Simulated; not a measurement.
# C2H6Si2: molecular dynamics

The plan is to follow the molecule's vibrations and see whether its bonds hold. The start is relaxed first. Runs: 400 steps of 1 fs at constant energy (fourth-order Milne integrator), with velocities drawn for 1000 K; 400 steps of 0.5 fs under a Nosé-Hoover thermostat at 1500 K. SMILES of the start: C=[Si]=[SiH]C.

Method: UHF/STO-3G.

## (1) The system as given

Bond lengths: C1–Si2 1.761 Å, Si2–Si3 2.238 Å, Si3–C4 1.932 Å, C1–H5 1.081 Å, C1–H6 1.082 Å, Si3–H7 1.513 Å, C4–H8 1.088 Å, C4–H9 1.088 Å, C4–H10 1.088 Å. Angles: C1–Si2–Si3 167.5°, Si2–C1–H5 122.8°, Si2–C1–H6 123.2°, H5–C1–H6 113.7°, Si2–Si3–C4 102.5°, Si2–Si3–H7 100.8°, C4–Si3–H7 101.1°, Si3–C4–H8 109.6°, Si3–C4–H9 113.0°, Si3–C4–H10 111.3°, H8–C4–H9 107.4°, H8–C4–H10 107.4°, H9–C4–H10 108.0°.

As a file:

```xyz
10

C    -1.4330    2.2216   -0.9878
Si   -0.1374    1.1259   -0.5152
Si    1.4403   -0.0708    0.5272
C     0.5305   -1.7353    0.8935
H    -2.3302    1.8868   -1.4888
H    -1.4455    3.2724   -0.7286
H     2.3143   -0.4668   -0.6424
H     1.1989   -2.4075    1.4265
H     0.2044   -2.2484   -0.0088
H    -0.3423   -1.5779    1.5242
```

## (2) Preparing the start

Contents of input.yaml:

```yaml
crystal:
  periodic: [false, false, false]
  atoms:
    - { symbol: C, position_ang: [-1.43302, 2.22159, -0.98776] }
    - { symbol: Si, position_ang: [-0.13741, 1.12587, -0.51521] }
    - { symbol: Si, position_ang: [1.44029, -0.07081, 0.52725] }
    - { symbol: C, position_ang: [0.53055, -1.73527, 0.89355] }
    - { symbol: H, position_ang: [-2.33022, 1.88681, -1.48881] }
    - { symbol: H, position_ang: [-1.44552, 3.27242, -0.72855] }
    - { symbol: H, position_ang: [2.3143, -0.46676, -0.64237] }
    - { symbol: H, position_ang: [1.19894, -2.40754, 1.4265] }
    - { symbol: H, position_ang: [0.2044, -2.24838, -0.00882] }
    - { symbol: H, position_ang: [-0.3423, -1.57793, 1.52422] }
magnetization:
  spin_polarized: true
basis:
  gaussian: { orbitals: STO-3G }
hamiltonian:
  xc: hf
relax:
  f_tol: 0.02
  max_steps: 40
```

Run with:

```sh
$ dft run input.yaml --threads 1 --pin off --max-ram 2048MiB --backend cpu --events-out ev --progress --plain --runs-dir out
```

The log of the run, cut to the lines that bear on the results:

```text
Warning: RAYON_NUM_THREADS=1 ignored (pool sized by the plan → 1); use --threads N
[...]
Functional definition: HF
[...]
452 factors; integrals over basis functions are off by at most 1.1e-5 eV
[...]
mean field -17669.70832872 eV, -649.3498041220 hartree, gradient 2.4e-5 eV, S^2 1.360794; 5 other end points of the search recorded, 0 dependent functions left out
[...]
reference -17669.70832872 eV, -649.3498041220 hartree; 23, 23 occupied and 11, 11 virtual orbitals, 452 factors
relax step   1: F+E_penalty+E_count = -17669.70832872 eV  Δ(F+E_penalty+E_count) = +0.000e0 eV  max|allowed force component| = 1.844e0 eV/Å  Δτ_max = 0.0000 Å  (262 SCF iters, accepted)
[...]
relax step   3: F+E_penalty+E_count = -17670.50418396 eV  Δ(F+E_penalty+E_count) = -2.716e-1 eV  max|allowed force component| = 6.586e-1 eV/Å  Δτ_max = 0.1995 Å  (30 SCF iters, accepted)
[...]
relax step   5: F+E_penalty+E_count = -17670.87436285 eV  Δ(F+E_penalty+E_count) = -1.662e-1 eV  max|allowed force component| = 5.014e-1 eV/Å  Δτ_max = 0.2000 Å  (29 SCF iters, accepted)
[...]
relax step   7: F+E_penalty+E_count = -17670.95020679 eV  Δ(F+E_penalty+E_count) = +2.391e-6 eV  max|allowed force component| = 3.563e-1 eV/Å  Δτ_max = 0.1999 Å  (29 SCF iters, rejected (line search))
[...]
relax step   9: F+E_penalty+E_count = -17670.96909559 eV  Δ(F+E_penalty+E_count) = -6.832e-3 eV  max|allowed force component| = 5.419e-2 eV/Å  Δτ_max = 0.0840 Å  (31 SCF iters, accepted)
[...]
relax step  10: F+E_penalty+E_count = -17670.97034017 eV  Δ(F+E_penalty+E_count) = -1.245e-3 eV  max|allowed force component| = 4.668e-2 eV/Å  Δτ_max = 0.0408 Å  (24 SCF iters, accepted)
[...]
relax step  11: F+E_penalty+E_count = -17670.97105720 eV  Δ(F+E_penalty+E_count) = -7.170e-4 eV  max|allowed force component| = 6.634e-2 eV/Å  Δτ_max = 0.0283 Å  (23 SCF iters, accepted)
[...]
452 factors; integrals over basis functions are off by at most 1.9e-5 eV
mean field -17670.97188572 eV, -649.3962389852 hartree, gradient 5.9e-5 eV, S^2 1.454894; 0 other end points of the search recorded, 0 dependent functions left out
[...]
reference -17670.97188572 eV, -649.3962389852 hartree; 23, 23 occupied and 11, 11 virtual orbitals, 452 factors
```

## (3) The output, continued: start relaxed

Output, continued:

```text
relax step  12: F+E_penalty+E_count = -17670.97188572 eV  Δ(F+E_penalty+E_count) = -8.285e-4 eV  max|allowed force component| = 9.355e-2 eV/Å  Δτ_max = 0.0582 Å  (30 SCF iters, accepted)
these checks for a lower state are left out or cut short: starts, cluster_reference, orbital_swaps, neighbouring_geometries, increment
452 factors; integrals over basis functions are off by at most 1.8e-5 eV
mean field -17670.97269957 eV, -649.3962688936 hartree, gradient 6.9e-5 eV, S^2 1.456556; 0 other end points of the search recorded, 0 dependent functions left out
the calculation of the forces begins
reference -17670.97269957 eV, -649.3962688936 hartree; 23, 23 occupied and 11, 11 virtual orbitals, 452 factors
relax step  13: F+E_penalty+E_count = -17670.97269957 eV  Δ(F+E_penalty+E_count) = -8.138e-4 eV  max|allowed force component| = 8.488e-2 eV/Å  Δτ_max = 0.0542 Å  (24 SCF iters, accepted)
these checks for a lower state are left out or cut short: starts, cluster_reference, orbital_swaps, neighbouring_geometries, increment
452 factors; integrals over basis functions are off by at most 1.8e-5 eV
mean field -17670.97354993 eV, -649.3963001437 hartree, gradient 6.4e-5 eV, S^2 1.458699; 0 other end points of the search recorded, 0 dependent functions left out
the calculation of the forces begins
reference -17670.97354993 eV, -649.3963001437 hartree; 23, 23 occupied and 11, 11 virtual orbitals, 452 factors
relax step  14: F+E_penalty+E_count = -17670.97354993 eV  Δ(F+E_penalty+E_count) = -8.504e-4 eV  max|allowed force component| = 9.758e-2 eV/Å  Δτ_max = 0.0393 Å  (24 SCF iters, accepted)
these checks for a lower state are left out or cut short: starts, cluster_reference, orbital_swaps, neighbouring_geometries, increment
452 factors; integrals over basis functions are off by at most 1.6e-5 eV
mean field -17670.96922090 eV, -649.3961410548 hartree, gradient 6.0e-5 eV, S^2 1.470750; 0 other end points of the search recorded, 0 dependent functions left out
the calculation of the forces begins
reference -17670.96922090 eV, -649.3961410548 hartree; 23, 23 occupied and 11, 11 virtual orbitals, 452 factors
relax step  15: F+E_penalty+E_count = -17670.96922090 eV  Δ(F+E_penalty+E_count) = +4.329e-3 eV  max|allowed force component| = 2.198e-1 eV/Å  Δτ_max = 0.0915 Å  (30 SCF iters, rejected (line search))
these checks for a lower state are left out or cut short: starts, cluster_reference, orbital_swaps, neighbouring_geometries, increment
452 factors; integrals over basis functions are off by at most 1.7e-5 eV
mean field evaluation 224: about -17670.9750 eV, gradient 6.9e-5 eV
mean field -17670.97499917 eV, -649.3963534025 hartree, gradient 6.9e-5 eV, S^2 1.456527; 0 other end points of the search recorded, 0 dependent functions left out
the calculation of the forces begins
reference -17670.97499917 eV, -649.3963534025 hartree; 23, 23 occupied and 11, 11 virtual orbitals, 452 factors
relax step  16: F+E_penalty+E_count = -17670.97499917 eV  Δ(F+E_penalty+E_count) = -1.449e-3 eV  max|allowed force component| = 2.886e-2 eV/Å  Δτ_max = 0.0456 Å  (24 SCF iters, accepted)
these checks for a lower state are left out or cut short: starts, cluster_reference, orbital_swaps, neighbouring_geometries, increment
452 factors; integrals over basis functions are off by at most 1.5e-5 eV
mean field -17670.97515706 eV, -649.3963592047 hartree, gradient 5.9e-5 eV, S^2 1.466506; 0 other end points of the search recorded, 0 dependent functions left out
the calculation of the forces begins
reference -17670.97515706 eV, -649.3963592047 hartree; 23, 23 occupied and 11, 11 virtual orbitals, 452 factors
relax step  17: F+E_penalty+E_count = -17670.97515706 eV  Δ(F+E_penalty+E_count) = -1.579e-4 eV  max|allowed force component| = 1.487e-1 eV/Å  Δτ_max = 0.0977 Å  (30 SCF iters, accepted)
these checks for a lower state are left out or cut short: starts, cluster_reference, orbital_swaps, neighbouring_geometries, increment
452 factors; integrals over basis functions are off by at most 1.5e-5 eV
mean field -17670.97559553 eV, -649.3963753182 hartree, gradient 6.0e-5 eV, S^2 1.462900; 0 other end points of the search recorded, 0 dependent functions left out
the calculation of the forces begins
reference -17670.97559553 eV, -649.3963753182 hartree; 23, 23 occupied and 11, 11 virtual orbitals, 452 factors
relax step  18: F+E_penalty+E_count = -17670.97559553 eV  Δ(F+E_penalty+E_count) = -4.385e-4 eV  max|allowed force component| = 8.601e-2 eV/Å  Δτ_max = 0.0192 Å  (24 SCF iters, accepted)
these checks for a lower state are left out or cut short: starts, cluster_reference, orbital_swaps, neighbouring_geometries, increment
452 factors; integrals over basis functions are off by at most 1.5e-5 eV
mean field -17670.97654282 eV, -649.3964101307 hartree, gradient 5.9e-5 eV, S^2 1.461450; 0 other end points of the search recorded, 0 dependent functions left out
the calculation of the forces begins
reference -17670.97654282 eV, -649.3964101307 hartree; 23, 23 occupied and 11, 11 virtual orbitals, 452 factors
relax step  19: F+E_penalty+E_count = -17670.97654282 eV  Δ(F+E_penalty+E_count) = -9.473e-4 eV  max|allowed force component| = 2.495e-2 eV/Å  Δτ_max = 0.0210 Å  (25 SCF iters, accepted)
these checks for a lower state are left out or cut short: starts, cluster_reference, orbital_swaps, neighbouring_geometries, increment
452 factors; integrals over basis functions are off by at most 1.5e-5 eV
mean field -17670.97663644 eV, -649.3964135709 hartree, gradient 5.9e-5 eV, S^2 1.462084; 0 other end points of the search recorded, 0 dependent functions left out
the calculation of the forces begins
reference -17670.97663644 eV, -649.3964135709 hartree; 23, 23 occupied and 11, 11 virtual orbitals, 452 factors
relax step  20: F+E_penalty+E_count = -17670.97663644 eV  Δ(F+E_penalty+E_count) = -9.361e-5 eV  max|allowed force component| = 8.869e-3 eV/Å  Δτ_max = 0.0142 Å  (24 SCF iters, accepted)
452 factors; integrals over basis functions are off by at most 1.5e-5 eV
mean field evaluation 256: about -17669.3400 eV, gradient 1.8e-1 eV
mean field evaluation 288: about -17670.4605 eV, gradient 1.0e-3 eV
mean field evaluation 320: about -17669.2816 eV, gradient 5.7e-1 eV
mean field -17670.97663644 eV, -649.3964135709 hartree, gradient 5.9e-5 eV, S^2 1.462085; 6 other end points of the search recorded, 0 dependent functions left out
the calculation of the forces begins
reference -17670.97663644 eV, -649.3964135709 hartree; 23, 23 occupied and 11, 11 virtual orbitals, 452 factors
Total energy: -17670.97663644 eV, -649.3964135709 hartree
Atom 0 at    -1.385001     2.052296    -0.885750 Å, force     0.000624    -0.001171     0.000432 eV/Å
Atom 1 at    -0.237824     0.827164    -1.393509 Å, force     0.001443     0.000335    -0.002744 eV/Å
Atom 2 at     1.167290    -0.058995     0.050094 Å, force     0.004474    -0.002224     0.002601 eV/Å
Atom 3 at     0.506586    -1.578259     0.933036 Å, force    -0.007754     0.003465     0.000550 eV/Å
Atom 4 at    -2.122719     2.475124    -1.552827 Å, force    -0.002211     0.001407     0.000525 eV/Å
Atom 5 at    -1.395723     2.502562     0.097794 Å, force    -0.000982    -0.000374     0.000157 eV/Å
Atom 6 at     2.351313    -0.512074    -0.616903 Å, force     0.002449    -0.000818    -0.000721 eV/Å
Atom 7 at     1.207430    -1.924920     1.683007 Å, force     0.008869     0.001275    -0.001513 eV/Å
Atom 8 at     0.339965    -2.402273     0.248843 Å, force     0.000103    -0.001344    -0.001376 eV/Å
Atom 9 at    -0.431307    -1.380625     1.436213 Å, force    -0.007014    -0.000551     0.002090 eV/Å
Dipole moment:     0.105122     0.007098    -0.069117 e Å
```

It took 9.5 s on 1 thread of an x86-64 CPU, shared host; peak memory 0.13 GiB.

Relaxation path:

```tsv
step	energy from step 1 (eV)	largest force component (eV/Å)
1	0.0000	1.8438
2	-0.5243	0.8368
3	-0.7959	0.6586
4	-0.9998	0.9063
5	-1.1660	0.5014
6	-1.2419	0.2476
7x	-1.2419	0.3563
8	-1.2539	0.2922
9	-1.2608	0.0542
10	-1.2620	0.0467
11	-1.2627	0.0663
12	-1.2636	0.0935
13	-1.2644	0.0849
14	-1.2652	0.0976
15x	-1.2609	0.2198
16	-1.2667	0.0289
17	-1.2668	0.1487
18	-1.2673	0.0860
19	-1.2682	0.0250
20	-1.2683	0.0089
```

Step 1 is the start. 2 steps were tried and not accepted (marked x).

After: Bond lengths: C1–Si2 1.754 Å, Si2–Si3 2.201 Å, Si3–C4 1.877 Å, C1–H5 1.081 Å, C1–H6 1.082 Å, Si3–H7 1.433 Å, C4–H8 1.083 Å, C4–H9 1.084 Å, C4–H10 1.083 Å. Angles: C1–Si2–Si3 120.6°, Si2–C1–H5 122.8°, Si2–C1–H6 124.1°, H5–C1–H6 113.1°, Si2–Si3–C4 114.2°, Si2–Si3–H7 110.5°, C4–Si3–H7 104.7°, Si3–C4–H8 110.9°, Si3–C4–H9 111.9°, Si3–C4–H10 112.1°, H8–C4–H9 107.0°, H8–C4–H10 107.3°, H9–C4–H10 107.4°.

## (4) Run 1

400 steps of 1 fs at constant energy (fourth-order milne integrator), with velocities drawn for 1000 K, from the relaxed start.

Contents of input.yaml:

```yaml
crystal:
  periodic: [false, false, false]
  atoms:
    - { symbol: C, position_ang: [-1.385001, 2.052296, -0.88575] }
    - { symbol: Si, position_ang: [-0.237824, 0.827164, -1.393509] }
    - { symbol: Si, position_ang: [1.16729, -0.058995, 0.050094] }
    - { symbol: C, position_ang: [0.506586, -1.578259, 0.933036] }
    - { symbol: H, position_ang: [-2.122719, 2.475124, -1.552827] }
    - { symbol: H, position_ang: [-1.395723, 2.502562, 0.097794] }
    - { symbol: H, position_ang: [2.351313, -0.512074, -0.616903] }
    - { symbol: H, position_ang: [1.20743, -1.92492, 1.683007] }
    - { symbol: H, position_ang: [0.339965, -2.402273, 0.248843] }
    - { symbol: H, position_ang: [-0.431307, -1.380625, 1.436213] }
magnetization:
  spin_polarized: true
basis:
  gaussian: { orbitals: STO-3G }
hamiltonian:
  xc: hf
md:
  timestep: 1.0
  n_steps: 400
  ensemble: nve_milne
  temperature: 1000.0
  initial_velocities: maxwell_boltzmann
  seed: 716227
```

Run with:

```sh
$ dft run input.yaml --threads 1 --pin off --max-ram 2048MiB --backend cpu --events-out ev --progress --plain --runs-dir out
```

The log of the run, cut to the lines that bear on the results:

```text
Warning: RAYON_NUM_THREADS=1 ignored (pool sized by the plan → 1); use --threads N
[...]
[... 1 set-up line as earlier in the session ...]
[...]
453 factors; integrals over basis functions are off by at most 1.2e-5 eV
[...]
mean field -17670.97665703 eV, -649.3964143275 hartree, gradient 7.3e-5 eV, S^2 1.462080; 6 other end points of the search recorded, 0 dependent functions left out
[...]
reference -17670.97665703 eV, -649.3964143275 hartree; 23, 23 occupied and 11, 11 virtual orbitals, 453 factors
md step     0: t =     0.00 fs  T =  1000.0 K  F+E_penalty+E_count = -17670.97665703 eV  E_kin = 1.034080 eV  conserved = -17669.94257703 eV  (205 SCF iters)
[...]
md step    20: t =    20.00 fs  T =   736.8 K  F+E_penalty+E_count = -17670.70376273 eV  E_kin = 0.761949 eV  conserved = -17669.94181387 eV  (54 SCF iters)
[...]
md step    40: t =    40.00 fs  T =   402.5 K  F+E_penalty+E_count = -17670.35773431 eV  E_kin = 0.416263 eV  conserved = -17669.94147165 eV  (62 SCF iters)
[...]
md step    60: t =    60.00 fs  T =   400.3 K  F+E_penalty+E_count = -17670.35702540 eV  E_kin = 0.413914 eV  conserved = -17669.94311164 eV  (57 SCF iters)
[...]
md step    79: t =    79.00 fs  T =   660.3 K  F+E_penalty+E_count = -17670.62512359 eV  E_kin = 0.682768 eV  conserved = -17669.94235581 eV  (75 SCF iters)
md step    80: t =    80.00 fs  T =   660.1 K  F+E_penalty+E_count = -17670.62518215 eV  E_kin = 0.682595 eV  conserved = -17669.94258735 eV  (57 SCF iters)
```

## (5) More of the same log: dynamics from the start

Output, continued, cut to the lines that bear on the results:

```text
md step    81: t =    81.00 fs  T =   566.4 K  F+E_penalty+E_count = -17670.52807348 eV  E_kin = 0.585681 eV  conserved = -17669.94239228 eV  (57 SCF iters)
[...]
md step   107: t =   107.00 fs  T =   652.9 K  F+E_penalty+E_count = -17670.61808441 eV  E_kin = 0.675154 eV  conserved = -17669.94293084 eV  (62 SCF iters)
[...]
md step   133: t =   133.00 fs  T =   617.4 K  F+E_penalty+E_count = -17670.58210642 eV  E_kin = 0.638437 eV  conserved = -17669.94366986 eV  (56 SCF iters)
[...]
md step   159: t =   159.00 fs  T =   691.5 K  F+E_penalty+E_count = -17670.65828105 eV  E_kin = 0.715083 eV  conserved = -17669.94319795 eV  (54 SCF iters)
[...]
md step   184: t =   184.00 fs  T =   594.2 K  F+E_penalty+E_count = -17670.55620672 eV  E_kin = 0.614409 eV  conserved = -17669.94179818 eV  (65 SCF iters)
md step   185: t =   185.00 fs  T =   571.0 K  F+E_penalty+E_count = -17670.53421650 eV  E_kin = 0.590478 eV  conserved = -17669.94373843 eV  (99 SCF iters)
```

## (6) The output, continued: dynamics from the start

Output, continued, cut to the lines that bear on the results:

```text
md step   186: t =   186.00 fs  T =   581.6 K  F+E_penalty+E_count = -17670.54568510 eV  E_kin = 0.601411 eV  conserved = -17669.94427364 eV  (64 SCF iters)
[...]
md step   206: t =   206.00 fs  T =   619.9 K  F+E_penalty+E_count = -17670.58411196 eV  E_kin = 0.641066 eV  conserved = -17669.94304589 eV  (61 SCF iters)
[...]
md step   226: t =   226.00 fs  T =   332.7 K  F+E_penalty+E_count = -17670.28509612 eV  E_kin = 0.344076 eV  conserved = -17669.94101977 eV  (57 SCF iters)
[...]
md step   246: t =   246.00 fs  T =   306.9 K  F+E_penalty+E_count = -17670.25991319 eV  E_kin = 0.317357 eV  conserved = -17669.94255604 eV  (57 SCF iters)
[...]
md step   398: t =   398.00 fs  T =   661.8 K  F+E_penalty+E_count = -17670.62443023 eV  E_kin = 0.684304 eV  conserved = -17669.94012592 eV  (54 SCF iters)
[...]
Atom 0 at    -1.341061     2.187776    -0.938526 Å, force     1.969923    -4.317545    -2.417709 eV/Å
Atom 1 at    -0.281705     0.780451    -1.377882 Å, force    -0.431863     1.021853     0.842184 eV/Å
Atom 2 at     1.123750    -0.067886     0.098665 Å, force     0.902043     2.298476    -0.920766 eV/Å
Atom 3 at     0.603253    -1.606632     0.867172 Å, force     0.648061    -3.450556    -0.743843 eV/Å
Atom 4 at    -2.036932     2.361279    -1.701828 Å, force    -1.455424     1.141406    -0.719253 eV/Å
Atom 5 at    -1.267031     2.839122    -0.154745 Å, force     0.080071     2.000724     2.303501 eV/Å
Atom 6 at     2.491336    -0.251463    -0.341031 Å, force    -0.531539    -0.100297    -0.122568 eV/Å
Atom 7 at     1.404941    -1.988766     1.491837 Å, force    -0.272172     0.119471     0.230209 eV/Å
Atom 8 at     0.377516    -2.447148     0.173106 Å, force     0.242919     1.132453     0.503821 eV/Å
Atom 9 at    -0.260579    -1.482253     1.453777 Å, force    -1.152019     0.154015     1.044424 eV/Å
Dipole moment:     0.063515    -0.061859    -0.065767 e Å
```

Run time: 3 min. Hardware: 1 thread of an x86-64 CPU, shared host; peak memory 0.13 GiB.

## (7) The trajectory

One step in 16; energies are changes from step 0:

```tsv
time (fs)	T (K)	potential energy change (meV/atom)	total energy change (meV/atom)
0.0	1000	0.0	0.00
16.0	508	50.8	-0.04
32.0	470	54.9	0.08
48.0	524	49.3	0.04
64.0	152	87.5	-0.23
80.0	660	35.1	0.00
96.0	371	65.0	-0.02
112.0	513	50.2	-0.16
128.0	568	44.6	-0.06
144.0	267	75.7	-0.08
160.0	692	32.0	0.15
176.0	514	50.1	-0.13
192.0	478	54.0	0.01
208.0	569	44.7	0.12
224.0	362	65.8	-0.16
240.0	634	37.8	-0.08
256.0	361	66.1	-0.02
272.0	426	59.4	0.05
288.0	623	38.8	-0.22
304.0	371	64.8	-0.23
320.0	652	35.8	-0.16
336.0	541	47.2	-0.24
352.0	429	59.3	0.23
368.0	548	46.8	0.04
384.0	434	58.4	-0.12
400.0	518	49.2	-0.65
```

time (fs), T (K) and a bar:
```
      0.0       1000 ##############################
     17.0        628 ##############
     35.0        455 ######
     52.0        722 ##################
     70.0        514 #########
     87.0        310 
    104.0        613 #############
    122.0        454 ######
    139.0        414 #####
    157.0        653 ###############
    174.0        524 #########
    191.0        419 #####
    209.0        556 ###########
    226.0        333 #
    243.0        459 ######
    261.0        602 #############
    278.0        329 #
    296.0        495 ########
    313.0        508 #########
    330.0        314 
    348.0        569 ###########
    365.0        597 ############
    383.0        354 ##
    400.0        518 #########
```

Maxima of the velocity power spectrum (cm⁻¹, relative height; resolution about 170 cm⁻¹): 400 (9), 630 (100), 880 (73), 1710 (24), 1880 (25), 3560 (34), 3710 (11).

(Continued in part 2 of 2.)
